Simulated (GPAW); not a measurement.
Set up this calculation in GPAW 26.7.0, as an ASE script.

| Quantity | Value |
| --- | --- |
| Task | relaxation of cell and atoms |
| Functional | BLYP |
| Potentials or basis | PAW data sets generated in the run's folder for this functional |
| Cutoff | 600 eV |
| Basis | pw |
| k mesh | 8 × 8 × 8 |
| Occupations | fermi-dirac, width 0.05 eV |
| Spin | no spin polarisation |
| Eigensolver | davidson |
| Maxiter | 150 |
| Optimizer | BFGS |
| Fmax | 0.02 eV/Å |
| Max steps | 60 |

The system is GeW.

```
Ge W
1.0
     0.00000    2.57761    2.57761
     2.57761    0.00000    2.57761
     2.57761    2.57761    0.00000
Ge W
1 1
Direct
  0.50000 0.50000 0.50000
  0.00000 0.00000 0.00000
```

The cell was built by a generator and needn't be a form met in nature.

These files were run (other wordings do the same):

run.py

```python
from ase import Atoms
from ase.filters import FrechetCellFilter
from ase.io import write
from ase.optimize import BFGS
from gpaw import GPAW, PW, setup_paths

setup_paths.insert(0, '.')

atoms = Atoms(['Ge', 'W'],
              cell=[[0.0, 2.57761, 2.57761],
                    [2.57761, 0.0, 2.57761],
                    [2.57761, 2.57761, 0.0]],
              scaled_positions=[[0.5, 0.5, 0.5],
                                [0.0, 0.0, 0.0]],
              pbc=True)

calc = GPAW(mode=PW(600),
            xc='BLYP',
            kpts={'size': (8, 8, 8), 'gamma': True},
            occupations={'name': 'fermi-dirac', 'width': 0.05},
            nbands=19,
            convergence={'density': 1e-05, 'energy': 1e-05},
            eigensolver='davidson',
            maxiter=150,
            txt='gpaw.txt')
atoms.calc = calc
opt = BFGS(FrechetCellFilter(atoms), trajectory='relax.traj', logfile='-')
done = opt.run(fmax=0.02, steps=60)
calc.write('gs.gpw')
write('result.traj', atoms)
print('Converged:', done)
print('Cell:', atoms.cell.cellpar().round(4))
print('Volume:', round(atoms.get_volume(), 4))
print(atoms.get_scaled_positions().round(5))
```

Potentials or basis: PAW data sets generated in the run's folder for this functional, pw.

Command:

```console
$ gpaw-setup -f BLYP Ge W
$ OMP_NUM_THREADS=1 python run.py
```

Results of the run:

The relaxed volume is 17.99 Å³/atom and the relaxed cell is a = 3.705 Å, b = 3.705 Å, c = 3.705 Å, α = 60.00°, β = 60.00°, γ = 60.00°. The space group after relaxing (to 0.05 Å) is Fm-3m (No. 225) and the energy gained by relaxing is 20.9 meV/atom. The ionic steps are 4 and the pressure after relaxing is 0.0 GPa. The band gap on the k mesh is none (metal or under the smearing width).

Caveat: the real-space grid changes only in steps as the cell moves.

Run time: 40 s on 1 thread of Arm Neoverse V2 (shared host), peak memory 0.19 GiB.
